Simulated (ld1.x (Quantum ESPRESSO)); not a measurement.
# Pm: generating and testing a TM potential

Task: generate the file, and judge it by its errors in other configurations, its logarithmic derivatives, its ghosts and its cutoff.

The numbers are computed with ld1.x (Quantum ESPRESSO) 7.5 (PBE, scalar-relativistic, spin-unpolarised reference atom).

**1. Settings**

The settings as typed:

- element: promethium (Pm, Z = 61)
- type: norm-conserving Troullier–Martins (Kleinman–Bylander form)
- frozen core: [Kr] 4d10
- valence charge: 15
- reference configuration: 4f4 5s2 5p6 5d1 6s2 6p0
- partial waves: 5p (bound): rc 1.95 bohr; 5d (bound): rc 2.45 bohr; 4f (bound): rc 1.10 bohr; 5s (bound): rc 1.85 bohr
- occupied shells without a wave: 6s
- local potential: the s channel
- core correction: a·sin(br)/r model core inside 0.55 bohr

**2. The generation run**

File Pm.in:

```
 &input
   title='Pm', zed=61., rel=1, dft='PBE', iswitch=3,
   config='[Xe] 4f4 5d1 6s2 6p0',
   nld=4, rlderiv=2.65, eminld=-5.0, emaxld=5.0, deld=0.02
 /
 &inputp
   pseudotype=2, tm=.true., lloc=0,
   nlcc=.true., rcore=0.55,
   file_pseudopw='Pm.UPF', file_wfcaegen='ae.wfc', file_wfcncgen='nc.wfc', file_beta='beta', file_chi='chi'
 /
4
5P  2  1   6.00   0.00  1.95  1.95  0.0
5D  3  2   1.00   0.00  2.45  2.45  0.0
4F  4  3   4.00   0.00  1.10  1.10  0.0
5S  1  0   2.00   0.00  1.85  1.85  0.0
 &test
   configts(1)='4f4 5s2 5p6 5d1 6s2 6p0'
 /
```

The run is started by

```
$ ld1.x < Pm.in > Pm.out
```

The output, Pm.out (without the banner and most projector matrices):

```text
     Program LD1 v.7.5
     --------------------------- All-electron run ----------------------------

     Pm
     scalar relativistic calculation

     atomic number is 61.00
     dft =PBE   lsd =0 sic =0 latt =0  beta=0.20 tr2=1.0E-14
     Exchange-correlation= PBE
                           (   1   4   3   4   0   0   0)
     mesh =1259 r(mesh) = 100.89962 a.u. xmin = -7.00 dx = 0.01250
     1 Ry =  13.60569312 eV, c = 137.03599908

     n l     nl                  e(Ry)          e(Ha)          e(eV)
     1 0     1S 1( 2.00)     -3309.6858     -1654.8429    -45030.5689
     2 0     2S 1( 2.00)      -538.5223      -269.2612     -7326.9696
     2 1     2P 1( 6.00)      -480.9335      -240.4668     -6543.4337
     3 0     3S 1( 2.00)      -117.8768       -58.9384     -1603.7952
     3 1     3P 1( 6.00)       -99.7975       -49.8988     -1357.8145
     4 0     4S 1( 2.00)       -23.8430       -11.9215      -324.4004
     4 1     4P 1( 6.00)       -17.8998        -8.9499      -243.5397
     3 2     3D 1(10.00)       -75.0258       -37.5129     -1020.7784
     5 0     5S 1( 2.00)        -3.3230        -1.6615       -45.2122
     5 1     5P 1( 6.00)        -1.8628        -0.9314       -25.3450
     4 2     4D 1(10.00)        -9.5039        -4.7520      -129.3075
     4 3     4F 1( 4.00)        -0.5497        -0.2749        -7.4792
     5 2     5D 1( 1.00)        -0.2085        -0.1042        -2.8366
     6 0     6S 1( 2.00)        -0.2889        -0.1445        -3.9313
     6 1     6P 1( 0.00)        -0.0984        -0.0492        -1.3388

     final scf error:  4.2E-15 reached in  30 iterations

     Etot =  -20040.960291 Ry,  -10020.480145 Ha, -272671.155609 eV

     Ekin =   21377.385604 Ry,   10688.692802 Ha,  290854.148303 eV
     Encl =  -48704.951213 Ry,  -24352.475606 Ha, -662664.619770 eV
     Eh   =    7743.191005 Ry,    3871.595502 Ha,  105351.480604 eV
     Exc  =    -456.585687 Ry,    -228.292844 Ha,   -6212.164745 eV

     normalization and overlap integrals

     s(1S/1S) =  1.000000  <r> =   0.0232  <r2> =    0.0007  r(max) =   0.0148
     s(2S/2S) =  1.000000  <r> =   0.0990  <r2> =    0.0116  r(max) =   0.0843
     s(2P/2P) =  1.000000  <r> =   0.0871  <r2> =    0.0093  r(max) =   0.0673
     s(3S/3S) =  1.000000  <r> =   0.2605  <r2> =    0.0775  r(max) =   0.2379
     s(3P/3P) =  1.000000  <r> =   0.2588  <r2> =    0.0776  r(max) =   0.2350
     s(4S/4S) =  1.000000  <r> =   0.5920  <r2> =    0.3953  r(max) =   0.5497
     s(4P/4P) =  1.000000  <r> =   0.6263  <r2> =    0.4460  r(max) =   0.5779
     s(3D/3D) =  1.000000  <r> =   0.2363  <r2> =    0.0657  r(max) =   0.1924
     s(5S/5S) =  1.000000  <r> =   1.4168  <r2> =    2.2563  r(max) =   1.2701
     s(5P/5P) =  1.000000  <r> =   1.6501  <r2> =    3.0906  r(max) =   1.4393
     s(4D/4D) =  1.000000  <r> =   0.6848  <r2> =    0.5437  r(max) =   0.6000
     s(4F/4F) =  1.000000  <r> =   0.9598  <r2> =    1.2156  r(max) =   0.6229
     s(5D/5D) =  1.000000  <r> =   2.8725  <r2> =   10.1134  r(max) =   2.0424
     s(6S/6S) =  1.000000  <r> =   4.1569  <r2> =   19.6114  r(max) =   3.5400
     s(6P/6P) =  1.000000  <r> =   5.7685  <r2> =   38.3161  r(max) =   4.7191

     ------------------------ End of All-electron run ------------------------

     --------------------- Generating NC pseudopotential ---------------------

      Generating local pot.: lloc=0, matching radius rcloc =   1.8500

      Computing core charge for nlcc:

       r > 0.56 : true rho core
       r < 0.56 : rho core = a sin(br)/r    a=  74.54  b=   3.64

      Integrated core pseudo-charge :  24.00

      Wfc   5P  rcut= 1.943  Using Troullier-Martins method

      Wfc   5D  rcut= 2.433  Using Troullier-Martins method

      Wfc   4F  rcut= 1.093  Using Troullier-Martins method

     ------------------- End of pseudopotential generation -------------------

     [... the all-electron block is printed once more ...]


     Computing logarithmic derivative in   2.63899
     Computing logarithmic derivative in   2.63899
     Computing the partial wave expansion
       no projector for channel:   0
     R is outside the sphere for l=    1 j= 0.00
     R is outside the sphere for l=    2 j= 0.00
     R is outside the sphere for l=    3 j= 0.00

     ---------------------- Testing the pseudopotential ----------------------

     Pm
     scalar relativistic calculation

     atomic number is 61.00   valence charge is 15.00
     dft =PBE   lsd =0 sic =0 latt =0  beta=0.20 tr2=1.0E-14
     mesh =1259 r(mesh) = 100.89962 xmin = -7.00 dx = 0.01250

     n l     nl             e AE (Ry)        e PS (Ry)    De AE-PS (Ry)
     4 3     4F   1( 4.00)       -0.54971       -0.54965       -0.00006
     1 0     5S   1( 2.00)       -3.32304       -3.32305        0.00001
     2 1     5P   1( 6.00)       -1.86282       -1.86283        0.00001
     3 2     5D   1( 1.00)       -0.20848       -0.20848       -0.00000
     2 0     6S   1( 2.00)       -0.28895       -0.30648        0.01753  !
     3 1     6P   1( 0.00)       -0.09840       -0.09944        0.00104

     eps = 4.0E-15  iter = 18

     Etot =  -20040.960291 Ry,  -10020.480145 Ha, -272671.155609 eV
     Etotps =  -205.432572 Ry,    -102.716286 Ha,   -2795.052529 eV

     Ekin =     128.856414 Ry,      64.428207 Ha,    1753.180831 eV
     Encl =    -262.358889 Ry,    -131.179444 Ha,   -3569.574525 eV
     Ehrt =     119.264240 Ry,      59.632120 Ha,    1622.672651 eV
     Ecxc =     -91.663089 Ry,     -45.831544 Ha,   -1247.139856 eV
     (Ecc =     -68.169695 Ry,     -34.084847 Ha,    -927.495947 eV)
     Epseu=     -99.531249 Ry,     -49.765625 Ha,   -1354.191630 eV

     ---------------------- End of pseudopotential test ----------------------
```

Wall time 2.4 s (1 thread of Neoverse-V1, shared host). (Generation and the later configuration tests together.)

All-electron and pseudo partial waves u(r) = r·R(r), from the program's wave files:

```csv
r (bohr),5s AE,5s PS
0.123,0.0818,0.0703
0.245,0.2436,0.1436
0.368,-0.3475,0.2245
0.490,-0.5331,0.3151
0.613,-0.2845,0.4194
0.735,0.1199,0.5357
0.858,0.4972,0.6612
0.980,0.7680,0.7827
1.103,0.9281,0.8853
1.225,0.9934,0.9494
1.348,0.9895,0.9643
1.470,0.9399,0.9308
1.593,0.8626,0.8610
1.715,0.7728,0.7727
1.838,0.6787,0.6787
1.960,0.5880,0.5880
2.083,0.5029,0.5029
2.205,0.4267,0.4267
2.328,0.3589,0.3589
2.450,0.3004,0.3004
2.573,0.2499,0.2499
2.695,0.2072,0.2072
2.818,0.1711,0.1711
2.940,0.1410,0.1410
3.063,0.1158,0.1158
3.185,0.0950,0.0950
```

**3. Configuration tests**

File Pm.test.in:

```
 &input
   title='Pm', zed=61., rel=1, dft='PBE', iswitch=2,
   config='[Xe] 4f4 5d1 6s2 6p0'
 /
 &test
   file_pseudo='Pm.UPF', nconf=8,
   configts(1)='4f4 5s2 5p6 5d1 6s2 6p0',
   configts(2)='4f5 5s2 5p6 5d0 6s2 6p0',
   configts(3)='4f5 5s2 5p6 5d0 6s1 6p0',
   configts(4)='4f5 5s2 5p6 5d0 6s0 6p0',
   configts(5)='4f3 5s2 5p6 5d0 6s0 6p0',
   configts(6)='4f5 5s2 5p6 5d1 6s1 6p0',
   configts(7)='4f5 5s2 5p6 5d0 6s0 6p1',
   configts(8)='4f5 5s2 5p6 5d0 6s1.5 6p0'
 /
```

The run is started by

```
$ ld1.x < Pm.test.in > Pm.test.out
```

Pm.test.out, the pseudopotential blocks, each with the warnings that came before it:

```text
     ---------------------- Testing the pseudopotential ----------------------

     Pm
     scalar relativistic calculation

     atomic number is 61.00   valence charge is 15.00
     dft =PBE   lsd =0 sic =0 latt =0  beta=0.20 tr2=1.0E-14
     mesh =1259 r(mesh) = 100.89962 xmin = -7.00 dx = 0.01250

     n l     nl             e AE (Ry)        e PS (Ry)    De AE-PS (Ry)
     4 3     4F   1( 4.00)       -0.54971       -0.54965       -0.00006
     1 0     5S   1( 2.00)       -3.32304       -3.32305        0.00001
     2 1     5P   1( 6.00)       -1.86282       -1.86283        0.00001
     3 2     5D   1( 1.00)       -0.20848       -0.20848       -0.00000
     2 0     6S   1( 2.00)       -0.28895       -0.30648        0.01753  !
     3 1     6P   1( 0.00)       -0.09840       -0.09944        0.00104

     eps = 9.9E-15  iter = 15

     Etot =  -20040.960291 Ry,  -10020.480145 Ha, -272671.155609 eV
     Etotps =  -205.432573 Ry,    -102.716286 Ha,   -2795.052540 eV

     Ekin =     128.856413 Ry,      64.428207 Ha,    1753.180816 eV
     Encl =    -262.358888 Ry,    -131.179444 Ha,   -3569.574518 eV
     Ehrt =     119.264240 Ry,      59.632120 Ha,    1622.672647 eV
     Ecxc =     -91.663089 Ry,     -45.831544 Ha,   -1247.139854 eV
     (Ecc =     -68.169695 Ry,     -34.084847 Ha,    -927.495947 eV)
     Epseu=     -99.531249 Ry,     -49.765625 Ha,   -1354.191631 eV

     ---------------------- End of pseudopotential test ----------------------

     ---------------------- Testing the pseudopotential ----------------------

     Pm
     [...]
     n l     nl             e AE (Ry)        e PS (Ry)    De AE-PS (Ry)
     4 3     4F   1( 5.00)       -0.15819       -0.14703       -0.01116  !
     1 0     5S   1( 2.00)       -3.07751       -3.08868        0.01117  !
     2 1     5P   1( 6.00)       -1.66629       -1.68378        0.01749  !
     3 2     5D   1( 0.00)       -0.13249       -0.14389        0.01140  !
     2 0     6S   1( 2.00)       -0.26032       -0.27597        0.01564  !
     3 1     6P   1( 0.00)       -0.08965       -0.09187        0.00222

     eps = 6.6E-15  iter = 16

     Etot =  -20041.139296 Ry,  -10020.569648 Ha, -272673.591103 eV
     Etotps =  -205.594555 Ry,    -102.797277 Ha,   -2797.256418 eV
     dEtot_ae =      -0.179006 Ry
     dEtot_ps =      -0.161982 Ry,   Delta E=      -0.017023 Ry

     [...]
     ---------------------- End of pseudopotential test ----------------------

     ---------------------- Testing the pseudopotential ----------------------

     Pm
     [...]
     n l     nl             e AE (Ry)        e PS (Ry)    De AE-PS (Ry)
     4 3     4F   1( 5.00)       -0.59916       -0.60801        0.00885  !
     1 0     5S   1( 2.00)       -3.52342       -3.55389        0.03047  !
     2 1     5P   1( 6.00)       -2.11112       -2.14744        0.03632  !
     3 2     5D   1( 0.00)       -0.53395       -0.56813        0.03418  !
     2 0     6S   1( 1.00)       -0.61079       -0.65792        0.04713  !
     3 1     6P   1( 0.00)       -0.38764       -0.42064        0.03300  !

     eps = 6.6E-15  iter = 13

     Etot =  -20040.707645 Ry,  -10020.353822 Ha, -272667.718180 eV
     Etotps =  -205.132147 Ry,    -102.566073 Ha,   -2790.965040 eV
     dEtot_ae =       0.252646 Ry
     dEtot_ps =       0.300426 Ry,   Delta E=      -0.047779 Ry

     [...]
     ---------------------- End of pseudopotential test ----------------------

     ---------------------- Testing the pseudopotential ----------------------

     Pm
     [...]
     n l     nl             e AE (Ry)        e PS (Ry)    De AE-PS (Ry)
     4 3     4F   1( 5.00)       -1.11651       -1.14534        0.02883  !
     1 0     5S   1( 2.00)       -4.04600       -4.09388        0.04788  !
     2 1     5P   1( 6.00)       -2.62929       -2.68295        0.05366  !
     3 2     5D   1( 0.00)       -0.99993       -1.05605        0.05612  !
     2 0     6S   1( 0.00)       -0.99884       -1.08481        0.08596  !
     3 1     6P   1( 0.00)       -0.71435       -0.38489       -0.32946  !

     eps = 8.8E-15  iter = 13

     Etot =  -20039.903542 Ry,  -10019.951771 Ha, -272656.777802 eV
     Etotps =  -204.263859 Ry,    -102.131929 Ha,   -2779.151375 eV
     dEtot_ae =       1.056749 Ry
     dEtot_ps =       1.168714 Ry,   Delta E=      -0.111965 Ry

     [...]
     ---------------------- End of pseudopotential test ----------------------

     BEWARE! Errors in PS-KS equations
     ---------------------- Testing the pseudopotential ----------------------

     Pm
     [...]
     n l     nl             e AE (Ry)        e PS (Ry)    De AE-PS (Ry)
     4 3     4F   1( 3.00)       -3.73840       -3.82860        0.09020  !
     1 0     5S   1( 2.00)       -6.25274       -6.30893        0.05619  !
     2 1     5P   1( 6.00)       -4.68580       -4.72543        0.03962  !
     3 2     5D   1( 0.00)       -2.68452       -2.71896        0.03443  !
     2 0     6S   1( 0.00)       -2.25992       -2.42580        0.16588  !
     3 1     6P   1( 0.00)       -1.81826       -1.92648        0.10822  !

     eps = 2.9E-15  iter =  9

     Etot =  -20035.177748 Ry,  -10017.588874 Ha, -272592.480102 eV
     Etotps =  -199.437415 Ry,     -99.718707 Ha,   -2713.484262 eV
     dEtot_ae =       5.782543 Ry
     dEtot_ps =       5.995158 Ry,   Delta E=      -0.212615 Ry

     [...]
     ---------------------- End of pseudopotential test ----------------------

     BEWARE! Errors in PS-KS equations
     ---------------------- Testing the pseudopotential ----------------------

     Pm
     [...]
     n l     nl             e AE (Ry)        e PS (Ry)    De AE-PS (Ry)
     4 3     4F   1( 5.00)       -0.08121       -0.07953       -0.00168
     1 0     5S   1( 2.00)       -2.99314       -3.00775        0.01462  !
     2 1     5P   1( 6.00)       -1.58756       -1.60674        0.01917  !
     3 2     5D   1( 1.00)       -0.08851       -0.10147        0.01296  !
     2 0     6S   1( 1.00)       -0.23184       -0.25135        0.01951  !
     3 1     6P   1( 0.00)       -0.07681       -0.08182        0.00502  !

     eps = 3.9E-15  iter = 21

     Etot =  -20041.002962 Ry,  -10020.501481 Ha, -272671.736179 eV
     Etotps =  -205.452740 Ry,    -102.726370 Ha,   -2795.326932 eV
     dEtot_ae =      -0.042671 Ry
     dEtot_ps =      -0.020167 Ry,   Delta E=      -0.022504 Ry

     [...]
     ---------------------- End of pseudopotential test ----------------------

     ---------------------- Testing the pseudopotential ----------------------

     Pm
     [...]
     n l     nl             e AE (Ry)        e PS (Ry)    De AE-PS (Ry)
     4 3     4F   1( 5.00)       -0.68505       -0.69697        0.01192  !
     1 0     5S   1( 2.00)       -3.61233       -3.64361        0.03129  !
     2 1     5P   1( 6.00)       -2.19796       -2.23473        0.03677  !
     3 2     5D   1( 0.00)       -0.60081       -0.63464        0.03383  !
     2 0     6S   1( 0.00)       -0.66019       -0.70551        0.04532  !
     3 1     6P   1( 1.00)       -0.43491       -0.45981        0.02490  !

     eps = 7.1E-15  iter = 12

     Etot =  -20040.483290 Ry,  -10020.241645 Ha, -272664.665682 eV
     Etotps =  -204.890608 Ry,    -102.445304 Ha,   -2787.678741 eV
     dEtot_ae =       0.477001 Ry
     dEtot_ps =       0.541964 Ry,   Delta E=      -0.064963 Ry

     [...]
     ---------------------- End of pseudopotential test ----------------------

     BEWARE! Errors in PS-KS equations
     ---------------------- Testing the pseudopotential ----------------------

     Pm
     [...]
     n l     nl             e AE (Ry)        e PS (Ry)    De AE-PS (Ry)
     4 3     4F   1( 5.00)       -0.36809       -0.36669       -0.00140
     1 0     5S   1( 2.00)       -3.28977       -3.31057        0.02079  !
     2 1     5P   1( 6.00)       -1.87832       -1.90521        0.02689  !
     3 2     5D   1( 0.00)       -0.32406       -0.34666        0.02260  !
     2 0     6S   1( 1.50)       -0.42999       -0.46015        0.03016  !
     3 1     6P   1( 0.00)       -0.23267       -0.24847        0.01580  !

     eps = 8.5E-15  iter = 15

     Etot =  -20040.967306 Ry,  -10020.483653 Ha, -272671.251053 eV
     Etotps =  -205.411159 Ry,    -102.705579 Ha,   -2794.761187 eV
     dEtot_ae =      -0.007015 Ry
     dEtot_ps =       0.021414 Ry,   Delta E=      -0.028429 Ry

     [...]
     ---------------------- End of pseudopotential test ----------------------
```

3 tests gave no usable energy difference (4f3 5s2 5p6 5d0 6s0 6p0; 4f5 5s2 5p6 5d1 6s1 6p0; 4f5 5s2 5p6 5d0 6s1.5 6p0).

The tests as a table, with energies relative to 4f4 5s2 5p6 5d1 6s2 6p0.

```tsv
valence configuration	charge	ΔE all-electron (eV)	error AE − PS (meV)
4f5 5s2 5p6 5d0 6s2 6p0	0	-2.436	-232
4f5 5s2 5p6 5d0 6s1 6p0	+1	3.437	-650
4f5 5s2 5p6 5d0 6s0 6p0	+2	14.378	-1523
4f5 5s2 5p6 5d0 6s0 6p1	+1	6.490	-884
```

**4. Scattering by logarithmic derivatives**

Taken from the files of the generation run. The phase is arctan(r·u′/u) with u = r·R, unwrapped, with energies in Ry. A pole is an energy at which the radial function vanishes at the test radius. The pseudo phase is shifted by a multiple of π to meet the all-electron one at the reference energy. Levels narrower than the energy grid can be missing from the poles. The last column is the largest difference on the grid between −1 and +1 Ry.

| channel | radius (bohr) | reference (Ry) | poles AE | poles PS | window around the reference with phases within 0.05 rad (Ry) | largest difference near zero (rad) |
| --- | --- | --- | --- | --- | --- | --- |
| s | 2.64 | -3.32 | -3.15, 4.29 | -3.15, 3.17 | below -0.4 | 0.481 |
| p | 2.64 | -1.86 | -1.47 | -1.47 | below 1.2 | 0.029 |
| d | 2.64 | -0.21 | 1.05 | 1.04 | below 3.4 | 0.002 |
| f | 2.64 | -0.55 | -0.49, 4.23 | -0.49, 4.50 | below 1.7 | 0.005 |

Phases (rad) along the scan:

```csv
E (Ry),s AE,s PS,p AE,p PS
-5.00,1.355,1.354,1.374,1.373
-4.48,1.321,1.321,1.356,1.355
-3.96,1.237,1.236,1.331,1.330
-3.44,-0.563,-0.566,1.291,1.290
-2.92,-1.670,-1.671,1.212,1.211
-2.40,-1.756,-1.759,0.918,0.916
-1.88,-1.811,-1.816,-1.199,-1.199
-1.36,-1.870,-1.880,-1.608,-1.609
-0.84,-1.954,-1.976,-1.716,-1.718
-0.32,-2.099,-2.160,-1.790,-1.793
0.20,-2.423,-2.650,-1.871,-1.878
0.72,-3.236,-3.717,-1.990,-2.007
1.24,-4.046,-4.295,-2.225,-2.278
1.76,-4.369,-4.504,-2.837,-3.018
2.28,-4.512,-4.609,-3.818,-3.969
2.80,-4.593,-4.675,-4.276,-4.345
3.32,-4.646,-4.726,-4.460,-4.500
3.84,-4.685,-4.772,-4.555,-4.585
4.36,-4.716,-4.821,-4.614,-4.639
4.88,-4.745,-4.886,-4.656,-4.679
```

**5. Plane-wave convergence, by spherical Bessel functions**

A separate test, outside the generator: the pseudo-atom's Hamiltonian at the reference potential is diagonalised in spherical Bessel functions j_l(qr) that vanish at 20 bohr, with q² up to the cutoff.

All-electron valence levels (Ry): 5p -1.8628, 6p -0.0984, 5d -0.2085, 4f -0.5497, 5s -3.3230, 6s -0.2889. The lowest levels of each channel (Ry) by cutoff; the last column sums, over occupied levels, occupation times the distance from the level at 400 Ry. A positive value at high cutoff is not a bound level.

```csv
cutoff (Ry),p #1,p #2,d #1,f #1,s #1,s #2,Σ f·Δε (mRy)
8,-1.8027,-0.0934,-0.1712,0.0934,-3.0726,-0.2814,3520.6
15,-1.8308,-0.0969,-0.2070,0.0934,-3.2602,-0.2960,2911.9
25,-1.8587,-0.0989,-0.2084,0.0934,-3.3081,-0.3053,2628.5
40,-1.8618,-0.0993,-0.2085,0.0934,-3.3194,-0.3059,2586.5
55,-1.8627,-0.0994,-0.2085,0.0934,-3.3224,-0.3064,2573.7
90,-1.8628,-0.0994,-0.2085,0.0934,-3.3230,-0.3065,2571.5
120,-1.8628,-0.0994,-0.2085,0.0932,-3.3230,-0.3065,2570.9
180,-1.8628,-0.0994,-0.2085,-0.4139,-3.3231,-0.3065,542.2
260,-1.8628,-0.0994,-0.2085,-0.5481,-3.3231,-0.3065,5.6
300,-1.8628,-0.0994,-0.2085,-0.5493,-3.3231,-0.3065,0.5
400,-1.8628,-0.0994,-0.2085,-0.5495,-3.3231,-0.3065,0.0
```

The sum stays within 10 mRy from 260 Ry and within 1 mRy from 300 Ry. The sum leaves out empty levels, which can need more. Ghost test: no level below the all-electron spectrum of its channel (p, d, f, s tested).

**6. Summary of results**

| quantity | value |
| --- | --- |
| cutoffs for 10 and 1 mRy, occupied levels | 260 Ry and 300 Ry |
| bound ghosts | none found |
| largest miss of a reference level | 239 meV (6s) |
| largest test error (AE − PS) | -1523 meV, for 4f5 5s2 5p6 5d0 6s0 6p0 (3 tests unsolved) |
| largest phase difference near zero energy, channels read | 0.481 rad |

In words: Already in the reference configuration the 6s level is off by 239 meV; it has no partial wave or projector of its own. By total energies transferability is poor: the largest error is 1523 meV on 14.4 eV, for 4f5 5s2 5p6 5d0 6s0 6p0. Of the tests 3 gave no usable energy difference, which is a warning in itself. By its cutoff, 260 Ry for the looser tolerance, it is very hard. The slowest occupied level is 4f: taken alone it needs 300 Ry to come within 1 mRy, against 50 Ry for 5s. No bound ghost shows below the valence levels. Of the channels read, s scatters worst near zero energy, by up to 0.48 rad. All of this concerns the isolated atom, not yet a solid.
